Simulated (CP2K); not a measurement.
# C2H5AsSi (SMILES C#C[SiH2][AsH2]): PM3, part 2 of 2

CP2K 2026.2. Earlier steps stand in the parts before.

## Step 3: The distorted shape

run.inp

```
&GLOBAL
   PROJECT_NAME run
   RUN_TYPE ENERGY_FORCE
   PRINT_LEVEL MEDIUM
&END GLOBAL

&FORCE_EVAL
   METHOD QS
   &DFT
      &QS
         METHOD PM3
         EPS_DEFAULT 1.0E-10
         &SE
            &COULOMB
               CUTOFF [angstrom] 50
               RC_RANGE [angstrom] 0
            &END COULOMB
            &EXCHANGE
               CUTOFF [angstrom] 50
               RC_RANGE [angstrom] 0
            &END EXCHANGE
         &END SE
      &END QS
      &POISSON
         PERIODIC NONE
         POISSON_SOLVER ANALYTIC
      &END POISSON
      &SCF
         SCF_GUESS ATOMIC
         EPS_SCF 1.0E-07
         MAX_SCF 50
         &OT
            MINIMIZER DIIS
            PRECONDITIONER FULL_ALL
         &END OT
         &OUTER_SCF
            EPS_SCF 1.0E-07
            MAX_SCF 10
         &END OUTER_SCF
      &END SCF
      &PRINT
         &MOMENTS
            PERIODIC F
            REFERENCE COM
            MAX_MOMENT 1
         &END MOMENTS
         &MO_CUBES
            NLUMO 5
            NHOMO -1
            WRITE_CUBE F
         &END MO_CUBES
         &HIRSHFELD OFF
         &END HIRSHFELD
      &END PRINT
   &END DFT
   &SUBSYS
      &CELL
         ABC 15.2 15.8 17.9
         PERIODIC NONE
      &END CELL
      &COORD
         C      8.100593     8.948990     7.073234
         C      8.066273     8.793768     8.243777
         Si     7.927196     8.499034    10.100768
         As     5.984072     7.240051    10.501043
         H      8.160784     9.084656     6.020343
         H      7.814164     9.822870    10.709939
         H      9.215928     7.871770    10.494443
         H      6.674967     5.977130    10.039057
         H      6.439259     6.907975    11.879657
      &END COORD
   &END SUBSYS
   &PRINT
      &FORCES ON
      &END FORCES
   &END PRINT
&END FORCE_EVAL
```

Run with:

```
$ OMP_NUM_THREADS=1 cp2k.psmp -i run.inp -o run.out
```

The program printed:

```text
CP2K| version string:                                       CP2K version 2026.2
 CP2K| Input file name                                                   run.inp

 GLOBAL| Basis set file name                                           BASIS_SET
 GLOBAL| Potential file name                                           POTENTIAL
 GLOBAL| Coordinate file name                                      __STD_INPUT__
 GLOBAL| Method name                                                        CP2K
 GLOBAL| Project name                                                        run
 GLOBAL| Run type                                                   ENERGY_FORCE
 GLOBAL| FFT library                                                       FFTW3
 GLOBAL| Diagonalization library                                       ScaLAPACK
 GLOBAL| Global print level                                               MEDIUM
 GLOBAL| Total number of message passing processes                             1
 GLOBAL| Number of threads for this process                                    1
 GLOBAL| CPU model name                                 Intel(R) Xeon(R) 6975P-C

 CELL| Volume [angstrom^3]:                                          4298.864000
 CELL| Vector a [angstrom]:      15.200     0.000     0.000   |a| =    15.200000
 CELL| Vector b [angstrom]:       0.000    15.800     0.000   |b| =    15.800000
 CELL| Vector c [angstrom]:       0.000     0.000    17.900   |c| =    17.900000
 CELL| Angle (b,c), alpha [degree]:                                    90.000000
 CELL| Angle (a,c), beta  [degree]:                                    90.000000
 CELL| Angle (a,b), gamma [degree]:                                    90.000000
 CELL| Numerically orthorhombic:                                             YES
 CELL| Periodicity                                                          NONE

 GENERATE|  Preliminary Number of Bonds generated:                             0
 GENERATE|  Achieved consistency in connectivity generation.

                                   2008 - 2015

 SEMIEMPIRICAL|                             Coulomb Integral cutoff/taper values
 SEMIEMPIRICAL| Cutoff [a.u.]                                             94.486
 SEMIEMPIRICAL| Taper  [a.u.]                                             94.486
 SEMIEMPIRICAL| Range  [a.u.]                                              0.000

 SEMIEMPIRICAL|                            Exchange Integral cutoff/taper values
 SEMIEMPIRICAL| Cutoff [a.u.]                                             94.486
 SEMIEMPIRICAL| Taper  [a.u.]                                             94.486
 SEMIEMPIRICAL| Range  [a.u.]                                              0.000

 ATOMIC KIND INFORMATION

  1. Atomic kind: C                                     Number of atoms:       2

     Orbital Basis Set                                             Carbon_STO-6G

       Number of orbital shell sets:                                           2
       Number of orbital shells:                                               2
       Number of primitive Cartesian functions:                               12
       Number of Cartesian basis functions:                                    4
       Number of spherical basis functions:                                    4
       Norm type:                                                              2

     AE Potential information for                                         Carbon
       Gaussian exponent of the core charge distribution:               3.373250
       Electronic configuration (s p d ...):                       2   2   0   0

  2. Atomic kind: Si                                    Number of atoms:       1

     Orbital Basis Set                                            Silicon_STO-6G

       Number of orbital shell sets:                                           2
       Number of orbital shells:                                               2
       Number of primitive Cartesian functions:                               12
       Number of Cartesian basis functions:                                    4
       Number of spherical basis functions:                                    4
       Norm type:                                                              2

     AE Potential information for                                        Silicon
       Gaussian exponent of the core charge distribution:               1.623245
       Electronic configuration (s p d ...):                       2   2   0   0

  3. Atomic kind: As                                    Number of atoms:       1

     Orbital Basis Set                                            Arsenic_STO-6G

       Number of orbital shell sets:                                           2
       Number of orbital shells:                                               2
       Number of primitive Cartesian functions:                               12
       Number of Cartesian basis functions:                                    4
       Number of spherical basis functions:                                    4
       Norm type:                                                              2

     AE Potential information for                                        Arsenic
       Gaussian exponent of the core charge distribution:               1.388889
       Electronic configuration (s p d ...):                       2   3   0   0

  4. Atomic kind: H                                     Number of atoms:       5

     Orbital Basis Set                                           Hydrogen_STO-6G

       Number of orbital shell sets:                                           1
       Number of orbital shells:                                               1
       Number of primitive Cartesian functions:                                6
       Number of Cartesian basis functions:                                    1
       Number of spherical basis functions:                                    1
       Norm type:                                                              2

     AE Potential information for                                       Hydrogen
       Gaussian exponent of the core charge distribution:              12.500000
       Electronic configuration (s p d ...):                       1   0   0   0

 MOLECULE KIND INFORMATION

 All atoms are their own molecule, skipping detailed information

 TOTAL NUMBERS AND MAXIMUM NUMBERS

  Total number of            - Atomic kinds:                                   4
                             - Atoms:                                          9
                             - Shell sets:                                    13
                             - Shells:                                        13
                             - Primitive Cartesian functions:                 78
                             - Cartesian basis functions:                     21
                             - Spherical basis functions:                     21

  Maximum angular momentum of the orbital basis functions:                     1

 MODULE QUICKSTEP: ATOMIC COORDINATES IN ANGSTROM

   Atom Kind Element         X             Y             Z       Z(eff)     Mass
      1    1 C     6      8.100593      8.948990      7.073234   4.0000  12.0107
      2    1 C     6      8.066273      8.793768      8.243777   4.0000  12.0107
      3    2 Si   14      7.927196      8.499034     10.100768   4.0000  28.0855
[... 5 lines of this table left out ...]
      9    4 H     1      6.439259      6.907975     11.879657   1.0000   1.0079

 SCF PARAMETERS         Density guess:                                    ATOMIC
                        --------------------------------------------------------
                        max_scf:                                              50
                        max_scf_history:                                       0
                        max_diis:                                              4
                        --------------------------------------------------------
                        eps_scf:                                        1.00E-07
                        eps_scf_history:                                0.00E+00
                        eps_diis:                                       0.00E+00
                        eps_eigval:                                     1.00E-05
                        --------------------------------------------------------
                        level_shift [a.u.]:                             0.000000
                        --------------------------------------------------------
                        Outer loop SCF in use
                        No variables optimised in outer loop
                        eps_scf                                         1.00E-07
                        max_scf                                               10
                        No outer loop optimization
                        step_size                                       5.00E-01

 PW_GRID| Information for grid number                                          1
 PW_GRID| Cutoff [a.u.]                                                      1.0
 PW_GRID| spherical cutoff:                                                   NO
 PW_GRID|   Bounds   1             -7       7                Points:          15
 PW_GRID|   Bounds   2             -7       7                Points:          15
 PW_GRID|   Bounds   3             -7       7                Points:          15
 PW_GRID| Volume element (a.u.^3)   8.596         Volume (a.u.^3)     29010.1726
 PW_GRID| Grid span                                                    FULLSPACE

 POISSON| Solver                                                        ANALYTIC
 POISSON| Periodicity                                                       NONE

 Extrapolation method: initial_guess

 Number of electrons:                                                         22
 Number of occupied orbitals:                                                 11
 Number of molecular orbitals:                                                11

 Number of orbital functions:                                                 21
 Number of independent orbital functions:                                     21

 SCF WAVEFUNCTION OPTIMIZATION

  ----------------------------------- OT ---------------------------------------
  Minimizer      : DIIS                : direct inversion
                                         in the iterative subspace
                                         using   7 DIIS vectors
                                         safer DIIS on
  Preconditioner : FULL_ALL            : diagonalization, state selective
  Precond_solver : DEFAULT
  stepsize       :    0.15000000                  energy_gap     :    0.08000000
  eps_taylor     :   0.10000E-15                  max_taylor     :             4
  ----------------------------------- OT ---------------------------------------

  Step     Update method      Time    Convergence         Total energy    Change
  ------------------------------------------------------------------------------
     1 OT DIIS     0.15E+00    0.0     0.35933991       -15.0641441286 -1.51E+01
     2 OT DIIS     0.15E+00    0.0     0.26546822       -17.0772253089 -2.01E+00
     3 OT DIIS     0.15E+00    0.0     0.15341850       -17.9174864711 -8.40E-01
[... 46 lines of this table left out ...]
    50 OT DIIS     0.15E+00    0.0     0.00000915       -18.7346259203 -2.63E-09

  Leaving inner SCF loop after reaching    50 steps.

  Core-core repulsion energy [eV]:                            970.97673955869709
  Core Hamiltonian energy [eV]:                              -743.82431592993396
  Two-electron integral energy [eV]:                        -1473.89504191074730
  Electronic energy [eV]:                                   -1480.77183688530772

  Total energy [eV]:                                         -509.79509732661057

  Atomic reference energy [eV]:                               512.20049064725288
  Heat of formation [kcal/mol]:                                55.46969212005538

  outer SCF iter =    1 RMS gradient =   0.91E-05 energy =        -18.7346259203

  ----------------------------------- OT ---------------------------------------
  Minimizer      : DIIS                : direct inversion
                                         in the iterative subspace
                                         using   7 DIIS vectors
                                         safer DIIS on
  Preconditioner : FULL_ALL            : diagonalization, state selective
  Precond_solver : DEFAULT
  stepsize       :    0.15000000                  energy_gap     :    0.08000000
  eps_taylor     :   0.10000E-15                  max_taylor     :             4
  ----------------------------------- OT ---------------------------------------

  Step     Update method      Time    Convergence         Total energy    Change
  ------------------------------------------------------------------------------
     1 OT DIIS     0.15E+00    0.0     0.00002514       -18.7346259234 -3.07E-09
     2 OT DIIS     0.15E+00    0.0     0.00001484       -18.7346259408 -1.74E-08
     3 OT DIIS     0.15E+00    0.0     0.00000283       -18.7346259503 -9.58E-09
     4 OT DIIS     0.15E+00    0.0     0.00000086       -18.7346259508 -4.38E-10
     5 OT DIIS     0.15E+00    0.0     0.00000032       -18.7346259508 -4.22E-11
     6 OT DIIS     0.15E+00    0.0     0.00000011       -18.7346259508 -6.35E-12
     7 OT DIIS     0.15E+00    0.0     0.00000002       -18.7346259508 -7.78E-13

  *** SCF run converged in     7 steps ***

  Core-core repulsion energy [eV]:                            970.97673955869709
  Core Hamiltonian energy [eV]:                              -743.82226563665472
  Two-electron integral energy [eV]:                        -1473.89914415800763
  Electronic energy [eV]:                                   -1480.77183771565865

  Total energy [eV]:                                         -509.79509815696150

  Atomic reference energy [eV]:                               512.20049064725288
  Heat of formation [kcal/mol]:                                55.46967297170631

  outer SCF iter =    2 RMS gradient =   0.24E-07 energy =        -18.7346259508
  outer SCF loop converged in   2 iterations or   57 steps

 POPULATION ANALYSIS

  # Atom   Element   Kind        Atomic population                    Net charge
       1      C         1                 4.192869                     -0.192869
       2      C         1                 4.330913                     -0.330913
       3      Si        2                 3.486788                      0.513212
[... 5 lines of this table left out ...]
       9      H         4                 1.118915                     -0.118915
 # Total charge                          22.000000                     -0.000000

 SE_DIPOLE| Dipole type                                             non-periodic
 SE_DIPOLE| Moment [a.u.]          -0.16949692       0.14578155      -0.23293939
 SE_DIPOLE| Moment [Debye]         -0.43081817       0.37053970      -0.59207282
 SE_DIPOLE| Derivative [a.u.]       0.00000000       0.00000000       0.00000000

 *** WARNING in qs_scf_post_se.F:140 :: Printing of MO cube files not ***
 *** implemented for Semi-Empirical method.                           ***

 ENERGY| Total FORCE_EVAL ( QS ) energy [hartree]            -18.734625950827279

 FORCES| Atomic forces [hartree/bohr]
 FORCES|   Atom     x               y               z               |f|
 FORCES|      1  4.75551934E-03  4.44821273E-03 -2.80834603E-02   2.88284981E-02
 FORCES|      2 -6.95786753E-03 -1.13852249E-02  6.87435859E-02   7.00265369E-02
 FORCES|      3  9.51304037E-03  9.18856076E-03 -5.10369521E-02   5.27228420E-02
[... 6 lines of this table left out ...]
 FORCES| Sum    -1.24900090E-16 -2.22044605E-16 -3.12250226E-16
 FORCES| Total atomic force                                       4.02993849E-16

 MEMORY| Estimated peak process memory [MiB]                                 188

 -------------------------------------------------------------------------------
 ----                             MULTIGRID INFO                            ----
 -------------------------------------------------------------------------------
 total grid count     :          1806              cutoff [a.u.]            1.00

 -------------------------------------------------------------------------------
 -                                                                             -
 -                                T I M I N G                                  -
 -                                                                             -
 -------------------------------------------------------------------------------
 SUBROUTINE                       CALLS  ASD         SELF TIME        TOTAL TIME
                                MAXIMUM       AVERAGE  MAXIMUM  AVERAGE  MAXIMUM
 CP2K                                 1  1.0    0.003    0.003    0.396    0.396
 qs_forces                            1  2.0    0.000    0.000    0.389    0.389
 qs_energies                          1  3.0    0.000    0.000    0.387    0.387
 scf_env_do_scf                       1  4.0    0.000    0.000    0.384    0.384
 scf_env_do_scf_inner_loop           57  5.0    0.002    0.002    0.377    0.377
 qs_scf_new_mos                      57  6.0    0.000    0.000    0.342    0.342
 qs_scf_loop_do_ot                   57  7.0    0.000    0.000    0.342    0.342
 ot_scf_mini                         57  8.0    0.000    0.000    0.327    0.327
 dbcsr_multiply_generic            1214 11.3    0.016    0.016    0.290    0.290
 ot_mini                             57  9.0    0.000    0.000    0.215    0.215
 qs_ot_get_derivative                57 10.0    0.000    0.000    0.168    0.168
 make_m2s                          2428 12.3    0.009    0.009    0.144    0.144
 qs_ot_get_derivative_diag           49 11.0    0.001    0.001    0.121    0.121
 make_images                       2428 13.3    0.020    0.020    0.090    0.090
 qs_ot_get_p                         59  8.9    0.000    0.000    0.085    0.085
 -------------------------------------------------------------------------------

 -------------------------------------------------------------------------------
```

Wall time 1.3 s (1 thread of Intel Xeon 6975P-C (Granite Rapids), shared host); peak memory 0.19 GiB.

## Step 4: Summary of results

What follows sums up all 2 parts.

Level: PM3.

```
                                                  quantity          value
                                 first shape: total energy   -18.73758 Eh
                                first shape: dipole moment         0.75 D
    first shape: heat of formation at this unrelaxed shape  53.6 kcal/mol
                     first shape: largest force on an atom     2.454 eV/Å
                             distorted shape: total energy   -18.73463 Eh
                            distorted shape: dipole moment         0.82 D
distorted shape: heat of formation at this unrelaxed shape  55.5 kcal/mol
                 distorted shape: largest force on an atom     3.601 eV/Å
                    energy change with the atoms displaced       0.080 eV
```

What this shows: With the atoms displaced the energy rises by 0.08 eV (1.9 kcal/mol). The first shape isn't relaxed at this level, so the change isn't measured from a minimum. The largest force (first shape) is 2.45 eV/Å: the shape isn't a stationary point for this species at this level.
